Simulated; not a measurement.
# VH: one candidate structure, part 2 of 2

Where does VH go from the start given, litharge type (P4/nmm, No. 129)?

DFT PBE, scalar-relativistic, plane waves, PAW.

**4. The relaxation**

Contents of input.yaml:

```yaml
crystal:
  lattice:
    - [3.1624303304, 0.0, 0.0]
    - [0.0, 3.1624303304, 0.0]
    - [0.0, 0.0, 3.1533495246]
  atoms:
    - { symbol: V, position: [0.0, 0.5, 0.266229434] }
    - { symbol: V, position: [0.5, 0.0, 0.733770566] }
    - { symbol: H, position: [0.0, 0.0, 0.0] }
    - { symbol: H, position: [0.5, 0.5, 0.0] }
basis:
  ecutwfc: 420
kpoints:
  mp_grid: { grid: [14, 14, 14] }
hamiltonian:
  xc: pbe
scf:
  occupations: { method: gaussian, width: 0.1 }
output:
  forces: true
  stress: true
  eigenvalues: true
relax:
  adjacent_minimum: "off"
  f_tol: 0.01
  max_steps: 80
  cell: { stress_tol: 0.05 }
```

Run with:

```sh
dft run input.yaml --threads 1 --pin off --max-ram 2560MiB --backend cpu --events-out ev --progress --plain --runs-dir out
```

The log of the run:

```text
Warning: RAYON_NUM_THREADS=1 ignored (pool sized by the plan → 1); use --threads N
Engine: dft, aarch64-unknown-linux-gnu
Pseudopotentials: kind: paw
Pseudopotential: V, paw, valence charge 13, recommended cutoff 420 eV (normal), V.paw
Pseudopotential: H, paw, valence charge 1, recommended cutoff 420 eV (normal), H.paw
Functional definition: PBE
  parameter kappa = 0.804
  parameter beta = 0.06672455060314922
  exchange = pbe_x(kappa = kappa, mu = beta*pi^2/3)
  correlation = pbe_c(beta = beta)
Crystal: 4 atoms, lattice volume = 31.537 Å³
Basis set: ecut = 420 eV, 619 PW (Γ), exchange–correlation on 48×48×48 points (8 copies of the dense FFT grid, shifted against one another)
Bands: 18, of which v1, the nominal top of the filled ones, is band 14 counted from 1 (13 counted from 0)
Symmetry: 16 space group operations
Space group: P4/nmm (ITA 129), of the structure as read, at distance tolerance 3.2e-5 Å
k-points: 288 of 2744
Non-local potential: V, projectors of the file, l = 0: 3, l = 1: 2, l = 2: 3, l = 3: 1
Non-local potential: H, projectors of the file, l = 0: 2, l = 1: 1
PAW form: soft (Blöchl's): semilocal exchange-correlation on the pseudo side does not see the compensation charge
PAW one-centre angular grid: V, 590 points (default); XC on 64 Gauss nodes
PAW one-centre angular grid: H, 110 points (default); XC on 64 Gauss nodes
Initial density: superposition of atomic densities (neutral atoms: chi_scale 0, normalization atom), corrected by the library's trained network
Initial wavefunctions: pseudopotential atomic-orbital guess
Functional: x = pbe(κ = 0.804, μ = 0.2195149727645171), c = pbe(β = 0.06672455060314922)
SCF iter   1: F=—  HF=-5857.306072 eV  |F-HF|=—  |Δ(HF+E_count)|=         —  Δρ=6.23e-3  dr2=4.73e-3  ethr=1.77e-3  ⟨swp⟩=3.2  Hψ=18087  notcnv=0
preconditioner: auto → none  [metal: Δε(μ)=0.007 eV  Ē_g=4.664 eV  σ=0.100 eV  W_gap=0.04  n_scr=6 (ndim 8)  ℏωp=22.9 eV  f_vac=0.000  D(μ)=1.24/eV (n_scr^D=6)  sad-step TF]
SCF iter   2: F=—  HF=-5857.306438 eV  |F-HF|=—  |Δ(HF+E_count)|=   3.67e-4  Δρ=3.15e-3  dr2=1.29e-3  ethr=1.69e-5  ⟨swp⟩=1.0  Hψ=7491  notcnv=0
SCF iter   3: F=—  HF=-5857.306753 eV  |F-HF|=—  |Δ(HF+E_count)|=   3.15e-4  Δρ=8.36e-4  dr2=1.57e-4  ethr=4.60e-6  ⟨swp⟩=2.3  Hψ=6443  notcnv=0
SCF iter   4: F=—  HF=-5857.306720 eV  |F-HF|=—  |Δ(HF+E_count)|=   3.28e-5  Δρ=2.68e-4  dr2=1.61e-5  ethr=5.60e-7  ⟨swp⟩=2.3  Hψ=8633  notcnv=0
SCF iter   5: F=—  HF=-5857.306700 eV  |F-HF|=—  |Δ(HF+E_count)|=   2.08e-5  Δρ=5.36e-5  dr2=6.87e-7  ethr=5.75e-8  ⟨swp⟩=2.1  Hψ=7090  notcnv=0
SCF iter   6: F=-5857.306700 eV  HF=-5857.306700 eV  |F-HF|=5.74e-8  |Δ(HF+E_count)|=   9.35e-8  Δρ=2.03e-5  dr2=9.75e-8  ethr=3.57e-10  ⟨swp⟩=5.0  Hψ=20675  notcnv=0
SCF 1 converged in 6 iterations: F = -5857.306700 eV  dr2 = 9.75e-8
relax step   1: F+E_penalty+E_count = -5857.30669956 eV  Δ(F+E_penalty+E_count) = +0.000e0 eV  max|allowed force component| = 4.025e-2 eV/Å  Δτ_max = 0.0000 Å  P = -0.009 GPa  Ω = 31.537 Å³  (6 SCF iters, dr2 threshold 1.00e-7 eV, accepted)
Crystal: 4 atoms, lattice volume = 31.657 Å³
Initial density: handed on by an earlier stage of this run
Initial wavefunctions: those handed on with the density
iter 1 solved again at ethr=1.91e-6 eV; its pass at ethr=3.10e-3 eV (dr2=5.35e-4 eV) is discarded
SCF iter   1: F=—  HF=-5857.307458 eV  |F-HF|=—  |Δ(HF+E_count)|=         —  Δρ=1.79e-3  dr2=5.24e-4  ethr=1.91e-6  ⟨swp⟩=1.2  Hψ=30596  notcnv=0
preconditioner: auto → none  [metal: Δε(μ)=0.019 eV  Ē_g=4.641 eV  σ=0.100 eV  W_gap=0.11  n_scr=6 (ndim 8)  ℏωp=22.9 eV  f_vac=0.000  D(μ)=1.28/eV (n_scr^D=6)]
SCF iter   2: F=—  HF=-5857.307399 eV  |F-HF|=—  |Δ(HF+E_count)|=   5.95e-5  Δρ=8.26e-4  dr2=7.55e-5  ethr=1.87e-6  ⟨swp⟩=2.1  Hψ=6829  notcnv=0
SCF iter   3: F=—  HF=-5857.307398 eV  |F-HF|=—  |Δ(HF+E_count)|=   7.38e-7  Δρ=3.37e-4  dr2=2.00e-5  ethr=2.70e-7  ⟨swp⟩=3.0  Hψ=9368  notcnv=0
SCF iter   4: F=—  HF=-5857.307396 eV  |F-HF|=—  |Δ(HF+E_count)|=   2.51e-6  Δρ=6.49e-5  dr2=6.42e-7  ethr=7.13e-8  ⟨swp⟩=3.0  Hψ=9331  notcnv=0
iter 5 did not close the SCF: its close was put off for the readings that it lacked (scf_convergence_deferred on its scf_iter line)
SCF iter   5: F=-5857.307396 eV  HF=-5857.307396 eV  |F-HF|=2.32e-9  |Δ(HF+E_count)|=   1.34e-8  Δρ=1.66e-5  dr2=3.70e-8  ethr=2.29e-9  ⟨swp⟩=2.1  Hψ=7231  notcnv=0
SCF iter   6: F=-5857.307396 eV  HF=-5857.307396 eV  |F-HF|=3.66e-10  |Δ(HF+E_count)|=   7.50e-9  Δρ=2.80e-6  dr2=9.38e-10  ethr=1.32e-10  ⟨swp⟩=1.6  Hψ=15083  notcnv=0
SCF 2 converged in 6 iterations: F = -5857.307396 eV  dr2 = 9.38e-10
relax step   2: F+E_penalty+E_count = -5857.30739572 eV  Δ(F+E_penalty+E_count) = -6.962e-4 eV  max|allowed force component| = 4.433e-2 eV/Å  Δτ_max = 0.0028 Å  P = -0.220 GPa  Ω = 31.657 Å³  energy of the carried Pulay correction = -1.709e-4 eV  (6 SCF iters, dr2 threshold 4.00e-7 eV, accepted)
Crystal: 4 atoms, lattice volume = 31.596 Å³
iter 1 solved again at ethr=2.10e-7 eV; its pass at ethr=3.10e-3 eV (dr2=5.87e-5 eV) is discarded
SCF iter   1: F=—  HF=-5857.308063 eV  |F-HF|=—  |Δ(HF+E_count)|=         —  Δρ=6.42e-4  dr2=5.83e-5  ethr=2.10e-7  ⟨swp⟩=2.1  Hψ=30533  notcnv=0
preconditioner: auto → none  [metal: Δε(μ)=0.011 eV  Ē_g=4.640 eV  σ=0.100 eV  W_gap=0.06  n_scr=6 (ndim 8)  ℏωp=22.9 eV  f_vac=0.000  D(μ)=1.26/eV (n_scr^D=6)]
SCF iter   2: F=—  HF=-5857.308046 eV  |F-HF|=—  |Δ(HF+E_count)|=   1.71e-5  Δρ=3.02e-4  dr2=9.15e-6  ethr=2.08e-7  ⟨swp⟩=2.2  Hψ=6885  notcnv=0
SCF iter   3: F=—  HF=-5857.308048 eV  |F-HF|=—  |Δ(HF+E_count)|=   2.29e-6  Δρ=1.15e-4  dr2=2.45e-6  ethr=3.27e-8  ⟨swp⟩=3.0  Hψ=9375  notcnv=0
iter 4 did not close the SCF: its close was put off for the readings that it lacked (scf_convergence_deferred on its scf_iter line)
SCF iter   4: F=-5857.308047 eV  HF=-5857.308047 eV  |F-HF|=3.37e-8  |Δ(HF+E_count)|=   3.72e-7  Δρ=2.09e-5  dr2=7.11e-8  ethr=8.75e-9  ⟨swp⟩=3.0  Hψ=9409  notcnv=0
iter 5 did not close the SCF: its close was put off for the readings that it lacked (scf_convergence_deferred on its scf_iter line)
SCF iter   5: F=-5857.308047 eV  HF=-5857.308047 eV  |F-HF|=1.39e-10  |Δ(HF+E_count)|=   1.42e-9  Δρ=5.75e-6  dr2=4.58e-9  ethr=2.54e-10  ⟨swp⟩=2.8  Hψ=8882  notcnv=0
SCF iter   6: F=-5857.308047 eV  HF=-5857.308047 eV  |F-HF|=4.27e-11  |Δ(HF+E_count)|=  8.24e-10  Δρ=1.02e-6  dr2=1.33e-10  ethr=1.64e-11  ⟨swp⟩=1.1  Hψ=13688  notcnv=0
the search or the solves at the SCF's close seem to have found levels that the self-consistency loop had missed (the run counts 1). By its estimate they hold under 1e-12 electrons; where the run keeps them, the occupations were computed again with them
SCF 3 converged in 6 iterations: F = -5857.308047 eV  dr2 = 1.33e-10
relax step   3: F+E_penalty+E_count = -5857.30804743 eV  Δ(F+E_penalty+E_count) = -6.517e-4 eV  max|allowed force component| = 6.987e-3 eV/Å  Δτ_max = 0.0014 Å  P = -0.063 GPa  Ω = 31.596 Å³  energy of the carried Pulay correction = -8.495e-5 eV  (6 SCF iters, dr2 threshold 4.00e-7 eV, accepted)
Crystal: 4 atoms, lattice volume = 31.587 Å³
iter 1 solved again at ethr=1.08e-9 eV; its pass at ethr=3.10e-3 eV (dr2=3.03e-7 eV) is discarded
SCF iter   1: F=—  HF=-5857.308079 eV  |F-HF|=—  |Δ(HF+E_count)|=         —  Δρ=4.93e-5  dr2=3.21e-7  ethr=1.08e-9  ⟨swp⟩=2.1  Hψ=30181  notcnv=0
preconditioner: auto → none  [metal: Δε(μ)=0.011 eV  Ē_g=4.642 eV  σ=0.100 eV  W_gap=0.06  n_scr=6 (ndim 8)  ℏωp=22.9 eV  f_vac=0.000  D(μ)=1.26/eV (n_scr^D=6)]
SCF iter   2: F=—  HF=-5857.308066 eV  |F-HF|=—  |Δ(HF+E_count)|=   1.37e-5  Δρ=2.30e-5  dr2=4.67e-8  ethr=1.08e-9  ⟨swp⟩=3.0  Hψ=9400  notcnv=0
iter 3 did not close the SCF: its close was put off for the readings that it lacked (scf_convergence_deferred on its scf_iter line)
SCF iter   3: F=-5857.308066 eV  HF=-5857.308066 eV  |F-HF|=1.73e-9  |Δ(HF+E_count)|=   1.00e-8  Δρ=9.81e-6  dr2=8.14e-9  ethr=1.67e-10  ⟨swp⟩=3.0  Hψ=9208  notcnv=0
iter 4 did not close the SCF: its close was put off for the readings that it lacked (scf_convergence_deferred on its scf_iter line)
SCF iter   4: F=-5857.308066 eV  HF=-5857.308066 eV  |F-HF|=1.56e-10  |Δ(HF+E_count)|=   4.18e-9  Δρ=2.31e-6  dr2=5.20e-10  ethr=2.91e-11  ⟨swp⟩=3.0  Hψ=9319  notcnv=0
iter 5 did not close the SCF: its close was put off for the readings that it lacked (scf_convergence_deferred on its scf_iter line)
SCF iter   5: F=-5857.308066 eV  HF=-5857.308066 eV  |F-HF|=1.00e-11  |Δ(HF+E_count)|=  2.90e-10  Δρ=2.24e-7  dr2=1.63e-11  ethr=1.86e-12  ⟨swp⟩=2.3  Hψ=7449  notcnv=0
SCF iter   6: F=-5857.308066 eV  HF=-5857.308066 eV  |F-HF|=9.09e-13  |Δ(HF+E_count)|=  4.55e-12  Δρ=7.07e-8  dr2=1.16e-12  ethr=1.00e-12  ⟨swp⟩=1.0  Hψ=11536  notcnv=0
SCF 4 converged in 6 iterations: F = -5857.308066 eV  dr2 = 1.16e-12
relax step   4: F+E_penalty+E_count = -5857.30806555 eV  Δ(F+E_penalty+E_count) = -1.812e-5 eV  max|allowed force component| = 3.312e-3 eV/Å  Δτ_max = 0.0002 Å  P = -0.018 GPa  Ω = 31.587 Å³  energy of the carried Pulay correction = -7.158e-5 eV  (6 SCF iters, dr2 threshold 1.01e-8 eV, accepted)
Initial wavefunctions: pseudopotential atomic-orbital guess (no wavefunctions were taken with the density)
iter 1 solved again at ethr=1.11e-9 eV; its pass at ethr=3.10e-3 eV (dr2=3.12e-7 eV) is discarded
SCF iter   1: F=—  HF=-5857.308140 eV  |F-HF|=—  |Δ(HF+E_count)|=         —  Δρ=2.29e-5  dr2=1.58e-8  ethr=1.11e-9  ⟨swp⟩=3.4  Hψ=35396  notcnv=0
SCF iter   2: F=—  HF=-5857.308126 eV  |F-HF|=—  |Δ(HF+E_count)|=   1.35e-5  Δρ=1.17e-5  dr2=4.09e-9  ethr=5.63e-11  ⟨swp⟩=2.9  Hψ=9329  notcnv=0
SCF iter   3: F=—  HF=-5857.308127 eV  |F-HF|=—  |Δ(HF+E_count)|=   2.78e-8  Δρ=1.51e-6  dr2=5.49e-10  ethr=1.46e-11  ⟨swp⟩=2.0  Hψ=6923  notcnv=0
iter 4 did not close the SCF: its close was put off for the readings that it lacked (scf_convergence_deferred on its scf_iter line)
SCF iter   4: F=-5857.308127 eV  HF=-5857.308127 eV  |F-HF|=1.82e-12  |Δ(HF+E_count)|=  1.34e-10  Δρ=2.17e-7  dr2=7.37e-12  ethr=1.96e-12  ⟨swp⟩=2.9  Hψ=9353  notcnv=0
iter 5 did not close the SCF: its close was put off for the readings that it lacked (scf_convergence_deferred on its scf_iter line)
SCF iter   5: F=-5857.308127 eV  HF=-5857.308127 eV  |F-HF|=9.09e-13  |Δ(HF+E_count)|=  9.09e-13  Δρ=5.79e-8  dr2=3.03e-13  ethr=1.00e-12  ⟨swp⟩=1.0  Hψ=5184  notcnv=0
iter 6 did not close the SCF: its close was put off for the readings that it lacked (scf_convergence_deferred on its scf_iter line)
SCF iter   6: F=-5857.308127 eV  HF=-5857.308127 eV  |F-HF|=9.09e-13  |Δ(HF+E_count)|=  9.09e-13  Δρ=1.56e-8  dr2=5.85e-14  ethr=1.00e-12  ⟨swp⟩=1.0  Hψ=5184  notcnv=0
iter 7 did not close the SCF: its close was put off for the readings that it lacked (scf_convergence_deferred on its scf_iter line)
SCF iter   7: F=-5857.308127 eV  HF=-5857.308127 eV  |F-HF|=9.09e-13  |Δ(HF+E_count)|=  9.09e-13  Δρ=2.12e-9  dr2=1.26e-15  ethr=1.00e-12  ⟨swp⟩=1.0  Hψ=5184  notcnv=0
SCF iter   8: F=-5857.308127 eV  HF=-5857.308127 eV  |F-HF|=1.82e-12  |Δ(HF+E_count)|=  9.09e-13  Δρ=1.36e-9  dr2=4.96e-16  ethr=1.00e-12  ⟨swp⟩=1.2  Hψ=11571  notcnv=0
SCF 5 converged in 8 iterations: F = -5857.308127 eV  dr2 = 4.96e-16
relax step   5: F+E_penalty+E_count = -5857.30812651 eV  Δ(F+E_penalty+E_count) = -6.096e-5 eV  max|allowed force component| = 3.368e-3 eV/Å  Δτ_max = 0.0000 Å  P = -0.017 GPa  Ω = 31.587 Å³  stress off target by 2.35e-2 GPa  SCF on the basis re-selected at this cell (its energy is not comparable with the rows above)  (8 SCF iters)
basis re-selected at this cell: Δ(F+E_penalty+E_count) = -6.096e-5 eV, ΔP = +0.001 GPa vs the last step (what re-selecting the basis moved, of the pressure what is left beyond the Pulay correction that the steps carried, after the strain that the cell walked since its last selection, with what the two solves' SCF thresholds leave and, on support functions, any second-order correction that the steps lacked; it is no measure of the basis error at this ecutwfc). This SCF's stress stands 2.35e-2 GPa from its target on what of the cell is left free (relax.cell.stress_tol is 5.00e-2 GPa) and its largest allowed force component is 3.37e-3 eV/Å (relax.f_tol is 1.00e-2 eV/Å): within both
SCF converged after 8 iterations
Free energy (F): -5857.308127 eV
Harris-Foulkes:  -5857.308127 eV  (|F-HF|=1.82e-12)
Internal energy: -5857.301847 eV  (E = F + TS)
E sigma→0 (E₀):  -5857.304987 eV
Entropy (-TS):   -0.006279 eV (-1.570 meV/atom)
Fermi energy:    15.371821 eV
--- Per-component energies (eV) ---
  E_band       = -325.948726
  E_kinetic    = 703.776317
  E_local      = -1932.327852  (includes V_loc(G=0)·N_el)
  E_nonlocal   = -89.295773
  E_hartree    = 872.814165
  E_xc         = -280.758174
  E_vxc        = -356.611104  (∫ρ·V_xc dr)
  E_paw        = -2226.705285  (= ΣΔE_a)
  E_vpaw       = -397.116587  (= ΣTr[D̂ρ^β])
  E_aug_tail   = -0.002056  (compensation charges beyond the density's cutoff)
  E_ewald      = -2904.803189
  E_smearing   = -0.006279  (= −TS)
  E_closure    = 0.000000  (closes the sum)
  Σ components = -5857.308127   (vs F -5857.308127, Δ=0.00e0)
--- Forces (eV/Å), atoms counted from 1 ---
  atom   1  V      0.00000000     0.00000000     0.00336782
  atom   2  V      0.00000000     0.00000000    -0.00336782
  atom   3  H      0.00000000     0.00000000     0.00000000
  atom   4  H      0.00000000     0.00000000    -0.00000000
  max |Σ_I F_I| component: 6.51e-19 eV/Å
--- Stress (GPa, compression-positive) ---
       -0.023474       0.000000       0.000000
        0.000000      -0.023474       0.000000
        0.000000       0.000000      -0.004237
  P = ⅓ Tr σ = -0.0171 GPa (-0.171 kbar)
--- Band table (eV; the first three rows and the last of 288) ---
  k-point 0: bands = ["-49.0002", "-48.8061", "-22.9347", "-22.9218", "-22.9218", "-22.5173", "-22.5170", "-22.5170", "4.9850", "8.8026", "12.0373", "14.8374", "14.8374", "15.0485", "16.4438", "16.6853", "17.7226", "17.7226"]
  k-point 1: bands = ["-48.9975", "-48.8081", "-22.9342", "-22.9166", "-22.9166", "-22.5274", "-22.5216", "-22.5216", "5.0545", "8.8498", "12.0502", "14.8296", "14.8296", "15.0794", "16.3115", "16.7192", "17.5685", "17.5685"]
  k-point 2: bands = ["-48.9897", "-48.8140", "-22.9320", "-22.9016", "-22.9016", "-22.5566", "-22.5351", "-22.5351", "5.2573", "8.9883", "12.0709", "14.8107", "14.8107", "15.1706", "15.9458", "16.8107", "17.1873", "17.1873"]
  k-point 287: bands = ["-48.8775", "-48.8775", "-22.8631", "-22.8631", "-22.7929", "-22.7929", "-22.7821", "-22.7821", "8.9972", "8.9972", "13.3805", "13.3805", "13.7469", "13.7469", "16.9403", "16.9403", "17.1067", "17.1067"]
--- Relaxed structure (4 steps of the walk, 4 accepted, 1 SCFs on fresh bases) ---
  F+E_penalty+E_count = -5857.30812651 eV   max|allowed force component| = 3.368e-3 eV/Å   (the final SCF, on the basis selected at the relaxed cell)
  cell:  # Å, volume = 31.5869 Å³
    - [3.1525321472251457, -1.445832670633543e-34, 0.0]
    - [1.475954184605075e-34, 3.1525321472251457, 0.0]
    - [0.0, 0.0, 3.1782515776005433]
  atoms:
    - { symbol: V, position: [4.163107279439827e-37, 0.5, 0.2658855244883664] }
    - { symbol: V, position: [0.5, 2.6727647100921956e-51, 0.7341144755116334] }
    - { symbol: H, position: [-4.163107279439854e-37, -4.021529366771898e-87, 3.6645413317412795e-34] }
    - { symbol: H, position: [0.5, 0.5, 0.0] }
```

Run time: 43 s. Hardware: 1 thread of Arm Neoverse V2, shared host; peak memory 0.42 GiB.

The steps of the relaxation:

```
step  E - E(step 1) (eV/cell)  largest force component (eV/Å)  pressure (GPa)  volume (Å³)
   1                   0.0000                          0.0402           -0.01        31.54
   2                  -0.0007                          0.0443           -0.22        31.66
   3                  -0.0013                          0.0070           -0.06        31.60
   4                  -0.0014                          0.0033           -0.02        31.59
   5                  -0.0014                          0.0034           -0.02        31.59
```

Step 1 is the start. Step 5 repeats the geometry before it on a plane-wave basis chosen anew for that cell, so its energy need not be comparable with the rows above.

|  | before | after | change |
| --- | --- | --- | --- |
| a (Å) | 3.162 | 3.153 | -0.3 % |
| b (Å) | 3.162 | 3.153 | -0.3 % |
| c (Å) | 3.153 | 3.178 | +0.8 % |
| volume (Å³/atom) | 7.88 | 7.90 | +0.2 % |
| shortest distance (Å) | 1.790 | 1.788 | -0.1 % |
| space group (0.01 Å) | P4/nmm | P4/nmm | same |

Forces and stress were held to the start's 16 operations: a distortion of lower symmetry was not tested.

**5. Changed: dispersion d4, occupations.method tetrahedron, width left out**

Contents of input.yaml:

```yaml
crystal:
  lattice:
    - [3.1525321472, 0.0, 0.0]
    - [0.0, 3.1525321472, 0.0]
    - [0.0, 0.0, 3.1782515776]
  atoms:
    - { symbol: V, position: [0.0, 0.5, 0.2658855245] }
    - { symbol: V, position: [0.5, 0.0, 0.7341144755] }
    - { symbol: H, position: [0.0, 0.0, 0.0] }
    - { symbol: H, position: [0.5, 0.5, 0.0] }
basis:
  ecutwfc: 420
kpoints:
  mp_grid: { grid: [14, 14, 14] }
hamiltonian:
  xc: pbe
  dispersion: d4
scf:
  occupations: { method: tetrahedron }
output:
  forces: true
  eigenvalues: true
  stress: true
```

Run with:

```sh
dft run input.yaml --threads 1 --pin off --max-ram 2560MiB --backend cpu --events-out ev --progress --plain --runs-dir out
```

The log of the run, cut to the lines that bear on the results:

```text
Warning: output.forces, output.stress, relax.cell or npt_langevin: where a Kohn–Sham band that disperses or a degenerate level is filled in part under the method tetrahedron, the forces or the stress that this run publishes need not agree with its energy (scf.occupations.method in the [...]
Warning: RAYON_NUM_THREADS=1 ignored (pool sized by the plan → 1); use --threads N
[...]
Pseudopotentials: kind: paw
Pseudopotential: V, paw, valence charge 13, recommended cutoff 420 eV (normal), V.paw
Pseudopotential: H, paw, valence charge 1, recommended cutoff 420 eV (normal), H.paw
Functional definition: PBE
[...]
Crystal: 4 atoms, lattice volume = 31.587 Å³
Basis set: ecut = 420 eV, 619 PW (Γ), exchange–correlation on 48×48×48 points (8 copies of the dense FFT grid, shifted against one another)
Bands: 18, of which v1, the nominal top of the filled ones, is band 14 counted from 1 (13 counted from 0)
Symmetry: 16 space group operations
Space group: P4/nmm (ITA 129), of the structure as read, at distance tolerance 3.2e-5 Å
k-points: 288 of 2744
[...]
SCF converged after 7 iterations
Stability not checked: this state was not tested for a lower state beside it, because cold or Methfessel-Paxton smearing, or corrected tetrahedra, fill the levels in a way that the test cannot read (fill_not_monotonic; see scf.lower_state_search)
Free energy (F): -5858.283404 eV
[...]
E sigma→0 (E₀):  -5858.283404 eV
Entropy (-TS):   -0.000077 eV (-0.019 meV/atom)
Fermi energy:    15.372814 eV
[...]
--- Forces (eV/Å), atoms counted from 1 ---
  atom   1  V      0.00000000     0.00000000    -0.02327951
  atom   2  V      0.00000000     0.00000000     0.02327951
  atom   3  H      0.00000000     0.00000000     0.00000000
  atom   4  H      0.00000000     0.00000000    -0.00000000
[...]
--- Stress (GPa, compression-positive) ---
       -4.978257       0.000000       0.000000
        0.000000      -4.978257       0.000000
        0.000000       0.000000      -4.887089
  P = ⅓ Tr σ = -4.9479 GPa (-49.479 kbar)
--- Band table (eV; the first three rows and the last of 288) ---
  k-point 0: bands = ["-49.0010", "-48.8069", "-22.9350", "-22.9228", "-22.9228", "-22.5180", "-22.5180", "-22.5176", "4.9850", "8.8026", "12.0371", "14.8370", "14.8370", "15.0478", "16.4431", "16.6851", "17.7220", "17.7220"]
[...]
```

Wall time 8 s (1 thread of Arm Neoverse V2, shared host); peak memory 0.39 GiB.

```csv
run,ending,energy change,pressure (GPa),gap (eV),force (eV/Å),cycles,time
step 4,converged,0,0.0,0.00,0.00,-,43 s
variant,converged,-244.6 meV/atom (σ→0) (offset of the dispersion model),-4.9,0.00,0.02,7,8 s
```

Changing the dispersion term and smearing moves the energy by -244.6 meV/atom (σ→0 values), and the pressure goes from 0.0 to -4.9 GPa.

**6. Results**

The summary covers parts 1 to 2. Changes of volume or cell count from the first structure of part 1.

Formation energies count from the elements, computed with the same settings in runs not shown here.

```
                          quantity                                                                      value
                              cell  a = 3.153 Å, b = 3.153 Å, c = 3.178 Å, α = 90.00°, β = 90.00°, γ = 90.00°
                       space group                                                           P4/nmm (No. 129)
                            volume                                                               7.90 Å³/atom
                   gap on the mesh                                                               none (metal)
formation energy from the elements                                                             -0.184 eV/atom
```

In words: The space group stayed P4/nmm, and from the first guess the volume went from 7.74 to 7.90 Å³/atom. With -0.18 eV/atom it lies under the elements, which doesn't yet make it stable against other compounds of them.
